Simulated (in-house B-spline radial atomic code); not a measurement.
**Fl⁷⁸⁺: excited configurations**

How much energy does it take to promote electrons of Fl⁷⁸⁺ to other shells? Each configuration is solved by itself and compared with the reference.

The numbers are computed with in-house B-spline radial atomic code version 1 (Dirac-Hartree-Fock, average of configuration, Fermi nucleus, basis-set limit), except any that are marked as measured or tabulated.

### Step 1. Starting point

| Quantity | Value |
| --- | --- |
| element | flerovium (Z = 114) |
| charge | +78 |
| electrons | 36 |
| configuration | [Ar] 3d10 4s2 4p6 |
| Hamiltonian | Dirac-Coulomb |
| nucleus | Fermi, rms radius 6.104 fm |

Outer shells as boxes (Hund's rule):

[Ar] 3d10 4s2 4p6
```
[Ar] core
3d [↑↓][↑↓][↑↓][↑↓][↑↓]
4s [↑↓]
4p [↑↓][↑↓][↑↓]
```

The configuration is taken from the isoelectronic series, and need not be the lowest at this charge.

Settings, as recorded:

```ini
Z = 114
electrons = 36.0
configuration = [Ar] 3d10 4s2 4p6
hamiltonian = dirac
method = hf
spin_polarised = False
nucleus = fermi
rms_radius = 6.103572572549927
mass_number = 290
atomic_mass = 290.191875
speed_of_light = 137.035999084
```

This reference run was done before. Its total energy is -43801.122685 hartree, and its levels are (the highest eight at most):

| orbital | occupation | energy (eV) | <r> (bohr) |
| --- | --- | --- | --- |
| 3s1/2 | 2 | -16547.8 | 0.1020 |
| 3p1/2 | 2 | -16054.0 | 0.09401 |
| 3p3/2 | 4 | -13011.9 | 0.1168 |
| 3d3/2 | 4 | -12265.9 | 0.09954 |
| 3d5/2 | 6 | -11753.1 | 0.1057 |
| 4s1/2 | 2 | -7922.26 | 0.2062 |
| 4p1/2 | 2 | -7676.67 | 0.2002 |
| 4p3/2 | 4 | -6621.46 | 0.2332 |

### Step 2. Configuration [Ar] 3d10 4s2 4p5 6p1

Settings: those of step 1 with these lines changed.

```diff
@@ -2,3 +2,3 @@
 electrons = 36.0
-configuration = [Ar] 3d10 4s2 4p6
+configuration = [Ar] 3d10 4s2 4p5 6p1
 hamiltonian = dirac
```

The program writes no log. Results of the run, from its result record (rounded, main fields):

```text
{
  "status": "converged",
  "scf [iteration, energy, orbital gradient]": [
    [1, -43462.9817437, 21.0],
    [2, -43645.8608617, 1.84],
    [3, -43647.3965043, 0.822],
    [4, -43647.7061895, 0.369],
    [5, -43647.7832026, 0.0371],
    [6, -43647.7840609, 0.000156],
    [7, -43647.7840609, 3.57e-06],
    [8, -43647.7840609, 4.17e-08]
  ],
  "energy [hartree]": {"total": -43647.7840609, "kinetic": 66070.4991734, "nuclear": -115502.988482, "coulomb": 6254.51538948, "exact_exchange": -469.810141762},
  "breit [hartree]": {"gaunt": 89.20559, "retardation": -8.572549, "frequency_dependence": -2.743846},
  "qed [hartree]": {"uehling": -35.44387, "wichmann_kroll": 2.259416},
  "recoil [hartree]": 0.04195894,
  "orbitals [hartree, bohr; first row names the columns]": [
    ["name", "occ", "eps", "<r>"],
    ["1s1/2", 2.0, -7630.1429, 0.0094843],
    ["2s1/2", 2.0, -1734.4793, 0.038803],
    ["2p1/2", 2.0, -1696.0225, 0.029934],
    ["2p3/2", 4.0, -1253.0965, 0.043597],
    ["3s1/2", 2.0, -610.75619, 0.10193],
    ["3p1/2", 2.0, -592.63865, 0.094019],
    ["3p3/2", 4.0, -480.69663, 0.11685],
    ["3d3/2", 4.0, -453.43047, 0.099449],
    ["3d5/2", 6.0, -434.54627, 0.10558],
    ["4s1/2", 2.0, -292.78542, 0.2057],
    ["4p1/2", 1.6667, -284.04511, 0.19969],
    ["4p3/2", 3.3333, -245.08704, 0.23237],
    ["6p1/2", 0.33333, -109.25095, 0.53033],
    ["6p3/2", 0.66667, -99.711411, 0.58237]
  ],
  "sum_r [bohr^k]": {"-1": 1014.259, "1": 4.305228, "2": 0.9837},
  "energy_minus_base [hartree]": 153.338624
}
```

It took 0.82 s on 1 thread, shared host.

energy_minus_base is the energy less that of the reference run.

### Step 3. Configuration [Ne] 3s2 3p5 3d10 4s2 4p6 8p1

Settings: those of step 2 with these lines changed.

```diff
@@ -2,3 +2,3 @@
 electrons = 36.0
-configuration = [Ar] 3d10 4s2 4p5 6p1
+configuration = [Ne] 3s2 3p5 3d10 4s2 4p6 8p1
 hamiltonian = dirac
```

From the record:

```text
{
  "status": "converged",
  "scf [iteration, energy, orbital gradient]": [
    [1, -43153.165644, 19.5],
    [2, -43339.5638503, 2.08],
    [3, -43340.9797924, 0.935],
    [4, -43341.2685057, 0.422],
    [5, -43341.3414141, 0.041],
    [6, -43341.3421482, 0.000242],
    [7, -43341.3421482, 3.61e-06],
    [8, -43341.3421482, 7.07e-08]
  ],
  "energy [hartree]": {"total": -43341.3421482, "kinetic": 65647.6487103, "nuclear": -114639.727786, "coulomb": 6109.66114407, "exact_exchange": -458.924216125},
  "breit [hartree]": {"gaunt": 88.0875, "retardation": -8.437416, "frequency_dependence": -2.695342},
  "qed [hartree]": {"uehling": -35.40733, "wichmann_kroll": 2.256214},
  "recoil [hartree]": 0.04210755,
  "orbitals [hartree, bohr; first row names the columns]": [
    ["name", "occ", "eps", "<r>"],
    ["1s1/2", 2.0, -7637.1771, 0.0094835],
    ["2s1/2", 2.0, -1740.0704, 0.038787],
    ["2p1/2", 2.0, -1701.8293, 0.029936],
    ["2p3/2", 4.0, -1258.4471, 0.043602],
    ["3s1/2", 2.0, -614.05699, 0.10174],
    ["3p1/2", 1.6667, -596.6158, 0.093961],
    ["3p3/2", 3.3333, -484.2361, 0.11675],
    ["3d3/2", 4.0, -457.12333, 0.099138],
    ["3d5/2", 6.0, -438.13836, 0.10522],
    ["4s1/2", 2.0, -295.01933, 0.20509],
    ["4p1/2", 2.0, -286.08959, 0.19887],
    ["4p3/2", 4.0, -246.77374, 0.23137],
    ["8p1/2", 0.33333, -57.933642, 1.0101],
    ["8p3/2", 0.66667, -54.182065, 1.081]
  ],
  "sum_r [bohr^k]": {"-1": 1006.686, "1": 4.898707, "2": 1.913349},
  "energy_minus_base [hartree]": 459.780536
}
```

It took 0.86 s on 1 thread, shared host.

### Step 4. [Ar] 3d10 4s1 4p6 8f1

Settings: those of step 3 with these lines changed.

```diff
@@ -2,3 +2,3 @@
 electrons = 36.0
-configuration = [Ne] 3s2 3p5 3d10 4s2 4p6 8p1
+configuration = [Ar] 3d10 4s1 4p6 8f1
 hamiltonian = dirac
```

From the record:

```text
{
  "status": "converged",
  "scf [iteration, energy, orbital gradient]": [
    [1, -43375.0636375, 19.4],
    [2, -43558.8311217, 1.78],
    [3, -43560.3038955, 0.807],
    [4, -43560.6026301, 0.365],
    [5, -43560.6775895, 0.0343],
    [6, -43560.6783751, 0.000156],
    [7, -43560.6783752, 3.27e-06],
    [8, -43560.6783752, 4.78e-08]
  ],
  "energy [hartree]": {"total": -43560.6783752, "kinetic": 65874.4655088, "nuclear": -115177.750095, "coulomb": 6210.22277672, "exact_exchange": -467.616565423},
  "breit [hartree]": {"gaunt": 89.09195, "retardation": -8.560362, "frequency_dependence": -2.771532},
  "qed [hartree]": {"uehling": -35.24447, "wichmann_kroll": 2.248492},
  "recoil [hartree]": 0.04171046,
  "orbitals [hartree, bohr; first row names the columns]": [
    ["name", "occ", "eps", "<r>"],
    ["1s1/2", 2.0, -7631.7234, 0.0094844],
    ["2s1/2", 2.0, -1735.7609, 0.038806],
    ["2p1/2", 2.0, -1697.498, 0.02993],
    ["2p3/2", 4.0, -1254.4807, 0.043591],
    ["3s1/2", 2.0, -611.84795, 0.10199],
    ["3p1/2", 2.0, -593.93092, 0.093936],
    ["3p3/2", 4.0, -481.91517, 0.11668],
    ["3d3/2", 4.0, -454.67902, 0.099423],
    ["3d5/2", 6.0, -435.777, 0.10555],
    ["4s1/2", 1.0, -294.24528, 0.20553],
    ["4p1/2", 2.0, -284.79808, 0.19967],
    ["4p3/2", 4.0, -245.77183, 0.23251],
    ["8f5/2", 0.42857, -50.811498, 1.0887],
    ["8f7/2", 0.57143, -50.545578, 1.0951]
  ],
  "sum_r [bohr^k]": {"-1": 1011.399, "1": 4.847595, "2": 1.97824},
  "energy_minus_base [hartree]": 240.444309
}
```

It took 1.1 s on 1 thread, shared host.

Radial density 4πr²n(r) and radial functions P(r) = rR(r):

| r (bohr) | 4πr²n | 4s1/2 | 8f7/2 |
| --- | --- | --- | --- |
| 0.00119 | 96.85 | 0.6925 | 0.0000 |
| 0.00182 | 136.8 | 0.7862 | 0.0000 |
| 0.00278 | 178.0 | 0.8266 | 0.0000 |
| 0.00426 | 207.2 | 0.7525 | 0.0000 |
| 0.00651 | 207.8 | 0.4853 | 0.0002 |
| 0.00996 | 183.9 | -0.0328 | 0.0008 |
| 0.0152 | 177.9 | -0.7118 | 0.0037 |
| 0.0233 | 215.9 | -1.1580 | 0.0159 |
| 0.0357 | 215.8 | -0.6690 | 0.0604 |
| 0.0546 | 172.9 | 0.8573 | 0.1911 |
| 0.0835 | 208.8 | 1.6043 | 0.4502 |
| 0.128 | 133.3 | -0.4898 | 0.5928 |
| 0.195 | 58.81 | -2.6166 | -0.0570 |
| 0.299 | 21.14 | -1.4522 | -0.6157 |
| 0.457 | 1.147 | -0.1653 | 0.7503 |
| 0.700 | 0.6243 | -0.0022 | -0.7780 |
| 1.07 | 0.7821 | 0.0000 | 0.8682 |
| 1.64 | 0.2717 | 0.0000 | 0.5281 |
| 2.51 | 2.475e-05 | 0.0000 | 0.0051 |
| 3.82 | 3.365e-09 | 0.0000 | 0.0001 |

On the record's full grid the radial density has clear maxima near r = 0.0053, 0.029, 0.084, 0.70, 1.3 bohr.

### Step 5. Configuration [Ar] 3d9 4s2 4p6 8p1

Settings: those of step 4 with these lines changed.

```diff
@@ -2,3 +2,3 @@
 electrons = 36.0
-configuration = [Ar] 3d10 4s1 4p6 8f1
+configuration = [Ar] 3d9 4s2 4p6 8p1
 hamiltonian = dirac
```

From the record:

```text
{
  "status": "converged",
  "scf [iteration, energy, orbital gradient]": [
    [1, -43235.382966, 19.6],
    [2, -43415.6756864, 1.39],
    [3, -43417.0146782, 0.629],
    [4, -43417.2883834, 0.285],
    [5, -43417.3577986, 0.0265],
    [6, -43417.3584743, 0.000112],
    [7, -43417.3584743, 3.73e-06],
    [8, -43417.3584743, 4.01e-08]
  ],
  "energy [hartree]": {"total": -43417.3584743, "kinetic": 65891.8210932, "nuclear": -114956.883466, "coulomb": 6109.39346877, "exact_exchange": -461.689570377},
  "breit [hartree]": {"gaunt": 88.86662, "retardation": -8.534747, "frequency_dependence": -2.76185},
  "qed [hartree]": {"uehling": -35.48023, "wichmann_kroll": 2.262085},
  "recoil [hartree]": 0.04187255,
  "orbitals [hartree, bohr; first row names the columns]": [
    ["name", "occ", "eps", "<r>"],
    ["1s1/2", 2.0, -7635.3363, 0.0094847],
    ["2s1/2", 2.0, -1740.029, 0.038796],
    ["2p1/2", 2.0, -1701.5714, 0.029928],
    ["2p3/2", 4.0, -1258.5742, 0.043573],
    ["3s1/2", 2.0, -614.70868, 0.10172],
    ["3p1/2", 2.0, -596.74054, 0.093741],
    ["3p3/2", 4.0, -484.21611, 0.11641],
    ["3d3/2", 3.6, -457.67283, 0.09909],
    ["3d5/2", 5.4, -438.64098, 0.10517],
    ["4s1/2", 2.0, -295.09615, 0.20504],
    ["4p1/2", 2.0, -286.19067, 0.19902],
    ["4p3/2", 4.0, -246.85649, 0.23164],
    ["8p1/2", 0.33333, -57.939699, 1.01],
    ["8p3/2", 0.66667, -54.187868, 1.0809]
  ],
  "sum_r [bohr^k]": {"-1": 1009.47, "1": 4.903897, "2": 1.914479},
  "energy_minus_base [hartree]": 383.76421
}
```

Run time: 0.85 s. Hardware: 1 thread, shared host.

### Step 6. [Ar] 3d10 4s1 4p6 5f1

Settings: those of step 5 with these lines changed.

```diff
@@ -2,3 +2,3 @@
 electrons = 36.0
-configuration = [Ar] 3d9 4s2 4p6 8p1
+configuration = [Ar] 3d10 4s1 4p6 5f1
 hamiltonian = dirac
```

From the record:

```text
{
  "status": "converged",
  "scf [iteration, energy, orbital gradient]": [
    [1, -43457.0649964, 19.4],
    [2, -43640.48499, 1.79],
    [3, -43641.9875062, 0.809],
    [4, -43642.2915522, 0.366],
    [5, -43642.3675881, 0.0348],
    [6, -43642.3684029, 0.000153],
    [7, -43642.3684029, 3.35e-06],
    [8, -43642.3684029, 4.5e-08]
  ],
  "energy [hartree]": {"total": -43642.3684029, "kinetic": 65956.0566689, "nuclear": -115408.814616, "coulomb": 6278.64855306, "exact_exchange": -468.259008385},
  "breit [hartree]": {"gaunt": 89.13044, "retardation": -8.570545, "frequency_dependence": -2.770524},
  "qed [hartree]": {"uehling": -35.24311, "wichmann_kroll": 2.248403},
  "recoil [hartree]": 0.04178311,
  "orbitals [hartree, bohr; first row names the columns]": [
    ["name", "occ", "eps", "<r>"],
    ["1s1/2", 2.0, -7629.6835, 0.0094844],
    ["2s1/2", 2.0, -1733.6999, 0.038806],
    ["2p1/2", 2.0, -1695.4415, 0.02993],
    ["2p3/2", 4.0, -1252.4187, 0.043591],
    ["3s1/2", 2.0, -609.85837, 0.10201],
    ["3p1/2", 2.0, -591.92918, 0.093954],
    ["3p3/2", 4.0, -479.96873, 0.11671],
    ["3d3/2", 4.0, -452.69526, 0.099455],
    ["3d5/2", 6.0, -433.805, 0.10558],
    ["4s1/2", 1.0, -292.53515, 0.20569],
    ["4p1/2", 2.0, -283.07494, 0.19984],
    ["4p3/2", 4.0, -244.1384, 0.23279],
    ["5f5/2", 0.42857, -132.97497, 0.3679],
    ["5f7/2", 0.57143, -131.88897, 0.37195]
  ],
  "sum_r [bohr^k]": {"-1": 1013.426, "1": 4.12767, "2": 0.7898828},
  "energy_minus_base [hartree]": 158.754282
}
```

Run time: 0.92 s. Hardware: 1 thread, shared host.

### Step 7. Energies above the reference

| net move | configuration | energy above the reference (eV) | largest <r> (bohr) |
| --- | --- | --- | --- |
| 4p → 6p | [Ar] 3d10 4s2 4p5 6p1 | 4172.56 | 0.582 |
| 4s → 5f | [Ar] 3d10 4s1 4p6 5f1 | 4319.92 | 0.372 |
| 4s → 8f | [Ar] 3d10 4s1 4p6 8f1 | 6542.82 | 1.10 |
| 3d → 8p | [Ar] 3d9 4s2 4p6 8p1 | 10442.8 | 1.08 |
| 3p → 8p | [Ne] 3s2 3p5 3d10 4s2 4p6 8p1 | 12511.3 | 1.08 |

Quantum defects of the promoted electron, δ = n − ζ/√(−2ε) with ζ = 79 and ε its orbital energy in hartree:

| promotion | δ |
| --- | --- |
| 4p → 6p | 0.493 |
| 4s → 5f | 0.144 |
| 4s → 8f | 0.152 |
| 3d → 8p | 0.497 |
| 3p → 8p | 0.497 |

What this shows: The energies run from 4172.56 eV (4p → 6p) to 12511.3 eV (3p → 8p). Koopmans' estimate of the ionisation threshold is 6621.46 eV; 2 configurations exceed it by over 2 % and could autoionise. Of those tabulated, the defect is largest for 8p (0.50) and least for 5f (0.14); at this charge much of the defect is relativistic. Two partly filled shells share a symmetry and can mix in the average, which may lower the energy, for: 4p → 6p; 3p → 8p. These are averages over configurations, without correlation, not spectroscopic levels.
